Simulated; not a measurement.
# BH3S3: two geometries relaxed, part 2 of 2

Are the two ends of the rotation by 180° about the S1–B2 bond separate minima, and which lies lower? Each is relaxed from a guess. SMILES of the start: SB(S)S.

RKS r2SCAN-D4/def2-SVP.

## 3. Relaxing end B

The second end starts from a geometry with the move made by hand.

The input, input.yaml:

```yaml
crystal:
  periodic: [false, false, false]
  atoms:
    - { symbol: S, position_ang: [-0.9433, 1.5601, 0.1278] }
    - { symbol: B, position_ang: [0.1446, 0.1072, 0.0563] }
    - { symbol: S, position_ang: [1.05678, -0.27191, -1.52548] }
    - { symbol: S, position_ang: [0.32248, -1.0647, 1.5664] }
    - { symbol: H, position_ang: [-2.0937, 0.833, -0.3218] }
    - { symbol: H, position_ang: [-0.034, -1.09056, -2.00067] }
    - { symbol: H, position_ang: [1.4396, -0.26576, 2.01693] }
basis:
  gaussian: { orbitals: def2-SVP }
hamiltonian:
  xc: r2scan
  dispersion: d4
relax:
  f_tol: 0.015
  max_steps: 40
```

On the command line:

```sh
> dft run input.yaml --threads 2 --pin off --max-ram 3072MiB --backend cpu --events-out ev --progress --plain --runs-dir out
```

The program printed:

```text
Warning: RAYON_NUM_THREADS=2 ignored (pool sized by the plan → 2); use --threads N
The last accepted step is kept in <dir> (removed where the run ends without a failure and the disk answers)
Engine: dft, x86_64-unknown-linux-gnu
Functional definition: r2SCAN
  parameter k0 = 0.174
  parameter k1 = 0.065
  parameter a1 = 4.9479
  exchange = r2scan_x(k0 = k0, k1 = k1, a1 = a1)
  correlation = r2scan_c
943 factors; their error is unknown
mean field evaluation 1: about -33217.6909 eV, gradient 1.7e1 eV
mean field evaluation 2: about -33217.7274 eV, gradient 1.6e1 eV
mean field evaluation 4: about -33218.5139 eV, gradient 7.4e-1 eV
mean field evaluation 8: about -33218.4521 eV, gradient 1.1e-2 eV
mean field -33218.45214873 eV, -1220.7556001903 hartree, gradient 5.2e-5 eV, S^2 0.000000; 0 other end points of the search recorded, 0 dependent functions left out
the calculation of the forces begins
reference -33218.45215684 eV, -1220.7556004882 hartree; 28, 28 occupied and 55, 55 virtual orbitals, 943 factors
relax step   1: F+E_penalty+E_count = -33218.50101109 eV  Δ(F+E_penalty+E_count) = +0.000e0 eV  max|allowed force component| = 1.839e0 eV/Å  Δτ_max = 0.0000 Å  (26 SCF iters, accepted)
these checks for a lower state are left out or cut short: starts, cluster_reference, orbital_swaps, neighbouring_geometries, increment
943 factors; their error is unknown
mean field evaluation 16: about -33218.7710 eV, gradient 1.5e-1 eV
mean field -33218.70674702 eV, -1220.7649565049 hartree, gradient 2.7e-5 eV, S^2 0.000000; 0 other end points of the search recorded, 0 dependent functions left out
the calculation of the forces begins
reference -33218.70675485 eV, -1220.7649567925 hartree; 28, 28 occupied and 55, 55 virtual orbitals, 943 factors
relax step   2: F+E_penalty+E_count = -33218.75569060 eV  Δ(F+E_penalty+E_count) = -2.547e-1 eV  max|allowed force component| = 9.614e-1 eV/Å  Δτ_max = 0.1157 Å  (30 SCF iters, accepted)
these checks for a lower state are left out or cut short: starts, cluster_reference, orbital_swaps, neighbouring_geometries, increment
943 factors; their error is unknown
mean field -33218.83901044 eV, -1220.7698170957 hartree, gradient 2.0e-5 eV, S^2 0.000000; 0 other end points of the search recorded, 0 dependent functions left out
the calculation of the forces begins
reference -33218.83901815 eV, -1220.7698173791 hartree; 28, 28 occupied and 55, 55 virtual orbitals, 943 factors
relax step   3: F+E_penalty+E_count = -33218.88795427 eV  Δ(F+E_penalty+E_count) = -1.323e-1 eV  max|allowed force component| = 4.105e-1 eV/Å  Δτ_max = 0.1393 Å  (28 SCF iters, accepted)
these checks for a lower state are left out or cut short: starts, cluster_reference, orbital_swaps, neighbouring_geometries, increment
943 factors; their error is unknown
mean field evaluation 32: about -33219.0040 eV, gradient 7.6e-2 eV
mean field -33219.00400142 eV, -1220.7758804025 hartree, gradient 7.0e-5 eV, S^2 0.000000; 0 other end points of the search recorded, 0 dependent functions left out
the calculation of the forces begins
reference -33219.00400914 eV, -1220.7758806863 hartree; 28, 28 occupied and 55, 55 virtual orbitals, 943 factors
relax step   4: F+E_penalty+E_count = -33219.05296398 eV  Δ(F+E_penalty+E_count) = -1.650e-1 eV  max|allowed force component| = 7.664e-1 eV/Å  Δτ_max = 0.1997 Å  (31 SCF iters, accepted)
these checks for a lower state are left out or cut short: starts, cluster_reference, orbital_swaps, neighbouring_geometries, increment
943 factors; their error is unknown
mean field -33219.19885751 eV, -1220.7830412319 hartree, gradient 7.1e-5 eV, S^2 0.000000; 0 other end points of the search recorded, 0 dependent functions left out
the calculation of the forces begins
reference -33219.19886527 eV, -1220.7830415169 hartree; 28, 28 occupied and 55, 55 virtual orbitals, 943 factors
relax step   5: F+E_penalty+E_count = -33219.24784312 eV  Δ(F+E_penalty+E_count) = -1.949e-1 eV  max|allowed force component| = 9.454e-1 eV/Å  Δτ_max = 0.1977 Å  (32 SCF iters, accepted)
these checks for a lower state are left out or cut short: starts, cluster_reference, orbital_swaps, neighbouring_geometries, increment
943 factors; their error is unknown
mean field -33219.45058927 eV, -1220.7922922034 hartree, gradient 1.4e-5 eV, S^2 0.000000; 0 other end points of the search recorded, 0 dependent functions left out
the calculation of the forces begins
reference -33219.45059707 eV, -1220.7922924900 hartree; 28, 28 occupied and 55, 55 virtual orbitals, 943 factors
relax step   6: F+E_penalty+E_count = -33219.49961663 eV  Δ(F+E_penalty+E_count) = -2.518e-1 eV  max|allowed force component| = 8.111e-1 eV/Å  Δτ_max = 0.1951 Å  (29 SCF iters, accepted)
these checks for a lower state are left out or cut short: starts, cluster_reference, orbital_swaps, neighbouring_geometries, increment
943 factors; their error is unknown
mean field -33219.69960413 eV, -1220.8014433306 hartree, gradient 6.9e-5 eV, S^2 0.000000; 0 other end points of the search recorded, 0 dependent functions left out
the calculation of the forces begins
reference -33219.69961194 eV, -1220.8014436176 hartree; 28, 28 occupied and 55, 55 virtual orbitals, 943 factors
relax step   7: F+E_penalty+E_count = -33219.74864943 eV  Δ(F+E_penalty+E_count) = -2.490e-1 eV  max|allowed force component| = 6.939e-1 eV/Å  Δτ_max = 0.1997 Å  (32 SCF iters, accepted)
these checks for a lower state are left out or cut short: starts, cluster_reference, orbital_swaps, neighbouring_geometries, increment
943 factors; their error is unknown
mean field -33219.92491436 eV, -1220.8097233287 hartree, gradient 6.6e-5 eV, S^2 0.000000; 0 other end points of the search recorded, 0 dependent functions left out
the calculation of the forces begins
reference -33219.92492217 eV, -1220.8097236160 hartree; 28, 28 occupied and 55, 55 virtual orbitals, 943 factors
relax step   8: F+E_penalty+E_count = -33219.97393292 eV  Δ(F+E_penalty+E_count) = -2.253e-1 eV  max|allowed force component| = 6.530e-1 eV/Å  Δτ_max = 0.1951 Å  (32 SCF iters, accepted)
these checks for a lower state are left out or cut short: starts, cluster_reference, orbital_swaps, neighbouring_geometries, increment
943 factors; their error is unknown
mean field evaluation 64: about -33220.1122 eV, gradient 9.6e-4 eV
mean field -33220.11221220 eV, -1220.8166063974 hartree, gradient 1.1e-5 eV, S^2 0.000000; 0 other end points of the search recorded, 0 dependent functions left out
the calculation of the forces begins
reference -33220.11221999 eV, -1220.8166066840 hartree; 28, 28 occupied and 55, 55 virtual orbitals, 943 factors
relax step   9: F+E_penalty+E_count = -33220.16121260 eV  Δ(F+E_penalty+E_count) = -1.873e-1 eV  max|allowed force component| = 6.491e-1 eV/Å  Δτ_max = 0.1962 Å  (29 SCF iters, accepted)
these checks for a lower state are left out or cut short: starts, cluster_reference, orbital_swaps, neighbouring_geometries, increment
943 factors; their error is unknown
mean field -33220.26474802 eV, -1220.8222119854 hartree, gradient 5.8e-5 eV, S^2 0.000000; 0 other end points of the search recorded, 0 dependent functions left out
the calculation of the forces begins
reference -33220.26475582 eV, -1220.8222122722 hartree; 28, 28 occupied and 55, 55 virtual orbitals, 943 factors
relax step  10: F+E_penalty+E_count = -33220.31367912 eV  Δ(F+E_penalty+E_count) = -1.525e-1 eV  max|allowed force component| = 5.307e-1 eV/Å  Δτ_max = 0.1996 Å  (31 SCF iters, accepted)
these checks for a lower state are left out or cut short: starts, cluster_reference, orbital_swaps, neighbouring_geometries, increment
943 factors; their error is unknown
mean field -33220.37868811 eV, -1220.8263992067 hartree, gradient 5.7e-5 eV, S^2 0.000000; 0 other end points of the search recorded, 0 dependent functions left out
the calculation of the forces begins
reference -33220.37869592 eV, -1220.8263994937 hartree; 28, 28 occupied and 55, 55 virtual orbitals, 943 factors
relax step  11: F+E_penalty+E_count = -33220.42761981 eV  Δ(F+E_penalty+E_count) = -1.139e-1 eV  max|allowed force component| = 1.276e0 eV/Å  Δτ_max = 0.1972 Å  (30 SCF iters, accepted)
these checks for a lower state are left out or cut short: starts, cluster_reference, orbital_swaps, neighbouring_geometries, increment
943 factors; their error is unknown
mean field -33220.44346787 eV, -1220.8287798191 hartree, gradient 6.1e-5 eV, S^2 0.000000; 0 other end points of the search recorded, 0 dependent functions left out
the calculation of the forces begins
reference -33220.44347567 eV, -1220.8287801055 hartree; 28, 28 occupied and 55, 55 virtual orbitals, 943 factors
relax step  12: F+E_penalty+E_count = -33220.49253182 eV  Δ(F+E_penalty+E_count) = -6.491e-2 eV  max|allowed force component| = 1.513e0 eV/Å  Δτ_max = 0.1972 Å  (31 SCF iters, accepted)
these checks for a lower state are left out or cut short: starts, cluster_reference, orbital_swaps, neighbouring_geometries, increment
943 factors; their error is unknown
mean field -33220.46918726 eV, -1220.8297249890 hartree, gradient 6.8e-5 eV, S^2 0.000000; 0 other end points of the search recorded, 0 dependent functions left out
the calculation of the forces begins
reference -33220.46919502 eV, -1220.8297252741 hartree; 28, 28 occupied and 55, 55 virtual orbitals, 943 factors
relax step  13: F+E_penalty+E_count = -33220.51825618 eV  Δ(F+E_penalty+E_count) = -2.572e-2 eV  max|allowed force component| = 1.372e0 eV/Å  Δτ_max = 0.0355 Å  (25 SCF iters, accepted)
these checks for a lower state are left out or cut short: starts, cluster_reference, orbital_swaps, neighbouring_geometries, increment
943 factors; their error is unknown
mean field -33220.55661590 eV, -1220.8329379323 hartree, gradient 5.8e-5 eV, S^2 0.000000; 0 other end points of the search recorded, 0 dependent functions left out
the calculation of the forces begins
reference -33220.55662362 eV, -1220.8329382158 hartree; 28, 28 occupied and 55, 55 virtual orbitals, 943 factors
relax step  14: F+E_penalty+E_count = -33220.60549689 eV  Δ(F+E_penalty+E_count) = -8.724e-2 eV  max|allowed force component| = 3.545e-1 eV/Å  Δτ_max = 0.1999 Å  (30 SCF iters, accepted)
these checks for a lower state are left out or cut short: starts, cluster_reference, orbital_swaps, neighbouring_geometries, increment
943 factors; their error is unknown
mean field evaluation 96: about -33220.4330 eV, gradient 8.1e0 eV
mean field -33220.58004257 eV, -1220.8337988465 hartree, gradient 2.6e-5 eV, S^2 0.000000; 0 other end points of the search recorded, 0 dependent functions left out
the calculation of the forces begins
reference -33220.58005017 eV, -1220.8337991259 hartree; 28, 28 occupied and 55, 55 virtual orbitals, 943 factors
relax step  15: F+E_penalty+E_count = -33220.62899970 eV  Δ(F+E_penalty+E_count) = -2.350e-2 eV  max|allowed force component| = 8.850e-2 eV/Å  Δτ_max = 0.1245 Å  (29 SCF iters, accepted)
these checks for a lower state are left out or cut short: starts, cluster_reference, orbital_swaps, neighbouring_geometries, increment
943 factors; their error is unknown
mean field -33220.57988450 eV, -1220.8337930376 hartree, gradient 1.2e-5 eV, S^2 0.000000; 0 other end points of the search recorded, 0 dependent functions left out
the calculation of the forces begins
reference -33220.57989212 eV, -1220.8337933176 hartree; 28, 28 occupied and 55, 55 virtual orbitals, 943 factors
relax step  16: F+E_penalty+E_count = -33220.62881409 eV  Δ(F+E_penalty+E_count) = +1.856e-4 eV  max|allowed force component| = 1.528e-1 eV/Å  Δτ_max = 0.0629 Å  (30 SCF iters, rejected (line search))
these checks for a lower state are left out or cut short: starts, cluster_reference, orbital_swaps, neighbouring_geometries, increment
943 factors; their error is unknown
mean field -33220.58257644 eV, -1220.8338919647 hartree, gradient 6.2e-5 eV, S^2 0.000000; 0 other end points of the search recorded, 0 dependent functions left out
the calculation of the forces begins
reference -33220.58258405 eV, -1220.8338922443 hartree; 28, 28 occupied and 55, 55 virtual orbitals, 943 factors
relax step  17: F+E_penalty+E_count = -33220.63151420 eV  Δ(F+E_penalty+E_count) = -2.515e-3 eV  max|allowed force component| = 3.689e-2 eV/Å  Δτ_max = 0.0302 Å  (25 SCF iters, accepted)
these checks for a lower state are left out or cut short: starts, cluster_reference, orbital_swaps, neighbouring_geometries, increment
943 factors; their error is unknown
mean field -33220.58268239 eV, -1220.8338958581 hartree, gradient 6.1e-5 eV, S^2 0.000000; 0 other end points of the search recorded, 0 dependent functions left out
the calculation of the forces begins
reference -33220.58269000 eV, -1220.8338961377 hartree; 28, 28 occupied and 55, 55 virtual orbitals, 943 factors
relax step  18: F+E_penalty+E_count = -33220.63161904 eV  Δ(F+E_penalty+E_count) = -1.048e-4 eV  max|allowed force component| = 1.434e-2 eV/Å  Δτ_max = 0.0054 Å  (26 SCF iters, accepted)
943 factors; their error is unknown
mean field evaluation 128: about -33220.6405 eV, gradient 4.7e-2 eV
mean field -33220.58268239 eV, -1220.8338958581 hartree, gradient 6.1e-5 eV, S^2 0.000000; 1 other end points of the search recorded, 0 dependent functions left out
the calculation of the forces begins
reference -33220.58269000 eV, -1220.8338961377 hartree; 28, 28 occupied and 55, 55 virtual orbitals, 943 factors
Total energy: -33220.63162665 eV, -1220.8356945266 hartree
Atom 0 at    -1.477069     1.435768    -0.434936 Å, force    -0.000095     0.003955     0.000550 eV/Å
Atom 1 at    -0.184637     0.182015    -0.208777 Å, force     0.007477    -0.001436    -0.010290 eV/Å
Atom 2 at     0.776367    -0.199057    -1.699372 Å, force    -0.005003    -0.005471     0.008154 eV/Å
Atom 3 at     0.029080    -0.562379     1.430227 Å, force     0.014344    -0.008467    -0.008976 eV/Å
Atom 4 at    -1.866644     1.498094     0.857869 Å, force    -0.002229    -0.001845     0.003040 eV/Å
Atom 5 at     1.516754    -1.203847    -1.184382 Å, force    -0.000509     0.005415     0.000556 eV/Å
Atom 6 at     1.098609    -1.343224     1.158851 Å, force    -0.013985     0.007850     0.006966 eV/Å
Dipole moment:     0.213330    -0.256961     0.226579 e Å
```

Wall time 34 s (2 threads of AMD EPYC 7R43 (Zen 3), shared host); peak memory 0.15 GiB.

Step by step:

```
step  energy from step 1 (eV)  largest force component (eV/Å)
   1                   0.0000                          1.8385
   2                  -0.2547                          0.9614
   3                  -0.3869                          0.4105
   4                  -0.5520                          0.7664
   5                  -0.7468                          0.9454
   6                  -0.9986                          0.8111
   7                  -1.2476                          0.6939
   8                  -1.4729                          0.6530
   9                  -1.6602                          0.6491
  10                  -1.8127                          0.5307
  11                  -1.9266                          1.2762
  12                  -1.9915                          1.5129
  13                  -2.0172                          1.3715
  14                  -2.1045                          0.3545
  15                  -2.1280                          0.0885
 16x                  -2.1278                          0.1528
  17                  -2.1305                          0.0369
  18                  -2.1306                          0.0143
```

Step 1 is the start. 1 step was tried and not accepted (marked x).

After: Bond lengths: S1–B2 1.815 Å, B2–S3 1.814 Å, B2–S4 1.813 Å, S1–H5 1.352 Å, S3–H6 1.350 Å, S4–H7 1.352 Å. Angles: S1–B2–S3 114.8°, S1–B2–S4 118.7°, S3–B2–S4 126.5°, B2–S1–H5 96.8°, B2–S3–H6 97.7°, B2–S4–H7 98.6°.

## 4. Results

What follows sums up all 2 parts.

```
                           quantity                     value
                              end A  17 moves, 2.122 eV lower
                              end B  16 moves, 2.131 eV lower
largest difference between the ends                    0.04 Å
            end B relative to end A                 +0.000 eV
```

What this shows: The two relaxations end at one structure, within 0.04 Å: no second minimum was found from this start, which doesn't rule one out.
